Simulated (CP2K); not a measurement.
# CH7FOSi2 (SMILES CO[SiH2][SiH2]F) at PM6

Aim: the vertical ionisation energy of CH7FOSi2 at PM6, from 2 runs. 

The results are computed with CP2K 2026.2.

4 further runs of the same task are left out: 4 set aside as unsound or not needed.

**1. The molecule**

The species is CH7FOSi2 (12 atoms), meant as a singlet with charge 0. SMILES: `CO[SiH2][SiH2]F`. Geometry: a rough force-field guess. This is one conformer, not always the lowest.

Bond lengths: C1–O2 1.413 Å, O2–Si3 1.650 Å, Si3–Si4 2.269 Å, Si4–F5 1.623 Å, C1–H6 1.132 Å, C1–H7 1.032 Å, C1–H8 1.087 Å, Si3–H9 1.524 Å, Si3–H10 1.474 Å, Si4–H11 1.454 Å, Si4–H12 1.497 Å. Some angles: C1–O2–Si3 119.3°, O2–Si3–Si4 113.5°, Si3–Si4–F5 111.8°, O2–C1–H6 110.0°, O2–C1–H7 114.0°, O2–C1–H8 108.4°, O2–Si3–H9 107.2°, O2–Si3–H10 107.0°, Si4–Si3–H9 110.4°, Si4–Si3–H10 110.1°.

**2. A single-point energy at PM6**

Contents of job.inp:

```
&GLOBAL
   PROJECT_NAME job
   RUN_TYPE ENERGY
   PRINT_LEVEL MEDIUM
&END GLOBAL

&FORCE_EVAL
   METHOD QUICKSTEP
   &DFT
      &QS
         METHOD PM6
         EPS_DEFAULT 1.0E-10
         &SE
            &COULOMB
               CUTOFF [angstrom] 50
               RC_RANGE [angstrom] 0
            &END COULOMB
            &EXCHANGE
               CUTOFF [angstrom] 50
               RC_RANGE [angstrom] 0
            &END EXCHANGE
         &END SE
      &END QS
      # cluster boundary conditions
      &POISSON
         PERIODIC NONE
         POISSON_SOLVER ANALYTIC
      &END POISSON
      # SCF settings
      &SCF
         SCF_GUESS ATOMIC
         EPS_SCF 1.0E-06
         MAX_SCF 40
         &OT
            MINIMIZER DIIS
            PRECONDITIONER FULL_SINGLE_INVERSE
         &END OT
         &OUTER_SCF
            EPS_SCF 1.0E-06
            MAX_SCF 10
         &END OUTER_SCF
      &END SCF
      &PRINT
         &MOMENTS
            PERIODIC F
            REFERENCE COM
            MAX_MOMENT 1
         &END MOMENTS
         &MO_CUBES
            NLUMO 1
            NHOMO -1
            WRITE_CUBE F
         &END MO_CUBES
         &HIRSHFELD OFF
         &END HIRSHFELD
      &END PRINT
   &END DFT
   # structure
   &SUBSYS
      # vacuum box
      &CELL
         ABC 17 17.6 16
         PERIODIC NONE
      &END CELL
      &COORD
         C      1.505100     1.714600     0.217600
         O      0.986800     0.470000    -0.205300
         Si    -0.483500    -0.025900     0.355300
         Si    -1.234600    -1.924500    -0.634700
         F     -1.481200    -1.717100    -2.225300
         H      1.694200     1.695400     1.333900
         H      0.920600     2.523400    -0.044900
         H      2.488300     1.846400    -0.228000
         H     -1.462500     1.117800     0.121500
         H     -0.342300    -0.234100     1.807900
         H     -2.506000    -2.354400    -0.074200
         H     -0.267000    -3.056700    -0.484400
      &END COORD
      &TOPOLOGY
         &CENTER_COORDINATES
         &END CENTER_COORDINATES
      &END TOPOLOGY
   &END SUBSYS
&END FORCE_EVAL
```

Command:

```
$ OMP_NUM_THREADS=1 cp2k.psmp job.inp > job.out
```

The log of the run, cut to the lines that bear on the results:

```text
CP2K| version string:                                       CP2K version 2026.2
[...]
 GLOBAL| Method name                                                        CP2K
[...]
 GLOBAL| Run type                                                         ENERGY
[...]
                             - Atoms:                                         12
[...]
                             - Spherical basis functions:                     37
[...]
 Number of electrons:                                                         32
[...]
     1 OT DIIS     0.80E-01    0.0     0.28588824       -35.4002792306 -3.54E+01
[...]
    17 OT DIIS     0.80E-01    0.0     0.00000074       -41.4582673999 -1.40E-10
  *** SCF run converged in    17 steps ***
  Core-core repulsion energy [eV]:                           2017.48102167700949
  Core Hamiltonian energy [eV]:                             -1851.33608257937476
  Two-electron integral energy [eV]:                        -2588.56353468982479
  Electronic energy [eV]:                                   -3145.61784992428738
  Total energy [eV]:                                        -1128.13682824727766
  Atomic reference energy [eV]:                              1122.09994896301055
  Heat of formation [kcal/mol]:                              -139.21375452011881
[...]
 SE_DIPOLE| Moment [Debye]         -0.69841930      -1.67447761      -2.53842696
 SE_DIPOLE| Derivative [a.u.]       0.00000000       0.00000000       0.00000000
 *** WARNING in qs_scf_post_se.F:140 :: Printing of MO cube files not ***
 *** implemented for Semi-Empirical method.                           ***
 ENERGY| Total FORCE_EVAL ( QS ) energy [hartree]            -41.458267399931039
[...]
```

Run time: 1.2 s. Hardware: 1 thread of Intel Xeon 6975P-C (Granite Rapids), shared host; peak memory 0.19 GiB.

**3. The doublet cation, same level**

Contents of calc.inp:

```
&global
  project_name calc
  run_type ENERGY
  print_level MEDIUM
&end global

&force_eval
  method QS
  &dft
    charge 1
    multiplicity 2
    uks T
    &qs
      method PM6
      eps_default 1.0E-10
      &se
        &coulomb
          cutoff [angstrom] 50
          rc_range [angstrom] 0
        &end coulomb
        &exchange
          cutoff [angstrom] 50
          rc_range [angstrom] 0
        &end exchange
      &end se
    &end qs
    ! cluster boundary conditions
    &poisson
      periodic NONE
      poisson_solver ANALYTIC
    &end poisson
    &scf
      scf_guess ATOMIC
      eps_scf 1.0E-06
      max_scf 150
      added_mos 8
      &diagonalization
        algorithm STANDARD
      &end diagonalization
      &mixing
        method DIRECT_P_MIXING
        alpha 0.4
      &end mixing
    &end scf
    &print
      &moments
        periodic F
        reference COM
        max_moment 1
      &end moments
      &mo ON
        energies T
        occupation_numbers T
        ndigits 6
        &each
          qs_scf 0
        &end each
        add_last NUMERIC
      &end mo
      &hirshfeld OFF
      &end hirshfeld
    &end print
  &end dft
  &subsys
    &cell
      abc [angstrom] 17 17.6 16
      periodic NONE
    &end cell
    &coord
      C      1.505100     1.714600     0.217600
      O      0.986800     0.470000    -0.205300
      Si    -0.483500    -0.025900     0.355300
      Si    -1.234600    -1.924500    -0.634700
      F     -1.481200    -1.717100    -2.225300
      H      1.694200     1.695400     1.333900
      H      0.920600     2.523400    -0.044900
      H      2.488300     1.846400    -0.228000
      H     -1.462500     1.117800     0.121500
      H     -0.342300    -0.234100     1.807900
      H     -2.506000    -2.354400    -0.074200
      H     -0.267000    -3.056700    -0.484400
    &end coord
    &topology
      &center_coordinates
      &end center_coordinates
    &end topology
  &end subsys
&end force_eval
```

Command:

```
$ OMP_NUM_THREADS=1 cp2k.psmp -i calc.inp -o calc.out
```

The log of the run, cut to the lines that bear on the results:

```text
CP2K| version string:                                       CP2K version 2026.2
[...]
 GLOBAL| Method name                                                        CP2K
[...]
 GLOBAL| Run type                                                         ENERGY
[...]
                             - Atoms:                                         12
[...]
                             - Spherical basis functions:                     37
[...]
 Number of electrons:                                                         16
[...]
     1 P_Mix/Diag. 0.40E+00    0.0     0.41115216       -34.2810568136 -3.43E+01
[...]
    21 DIIS/Diag.  0.10E-06    0.0     0.00000072       -41.1424553859 -8.40E-12
  *** SCF run converged in    21 steps ***
  Core-core repulsion energy [eV]:                           2017.48102167700949
  Core Hamiltonian energy [eV]:                             -1828.41247201357692
  Two-electron integral energy [eV]:                        -2617.22339194170081
  Electronic energy [eV]:                                   -3137.02416798442709
  Total energy [eV]:                                        -1119.54314630741783
  Atomic reference energy [eV]:                              1122.09994896301055
  Heat of formation [kcal/mol]:                                58.96127460751647
[...]
 SE_DIPOLE| Moment [Debye]          1.10751234      -0.06810413      -4.04448388
 SE_DIPOLE| Derivative [a.u.]       0.00000000       0.00000000       0.00000000
 ENERGY| Total FORCE_EVAL ( QS ) energy [hartree]            -41.142455385916570
[...]
```

Wall time 0.86 s (1 thread of Intel Xeon 6975P-C (Granite Rapids), shared host); peak memory 0.19 GiB.

**4. Summary of results**

At PM6:

| quantity | value |
| --- | --- |
| singlet CH7FOSi2: total energy | -41.45827 Eh |
| singlet CH7FOSi2: dipole moment | 3.12 D |
| singlet CH7FOSi2: heat of formation | -139.2 kcal/mol |
| doublet cation: total energy | -41.14246 Eh |
| doublet cation: HOMO energy (highest over α and β) | -14.02 eV |
| doublet cation: LUMO energy (lowest over α and β) | -8.45 eV |
| doublet cation: heat of formation | 59.0 kcal/mol |
| vertical ionisation energy (to the doublet cation) | 8.594 eV |

**Reading.** The vertical ionisation energy comes to 8.59 eV (829 kJ/mol).
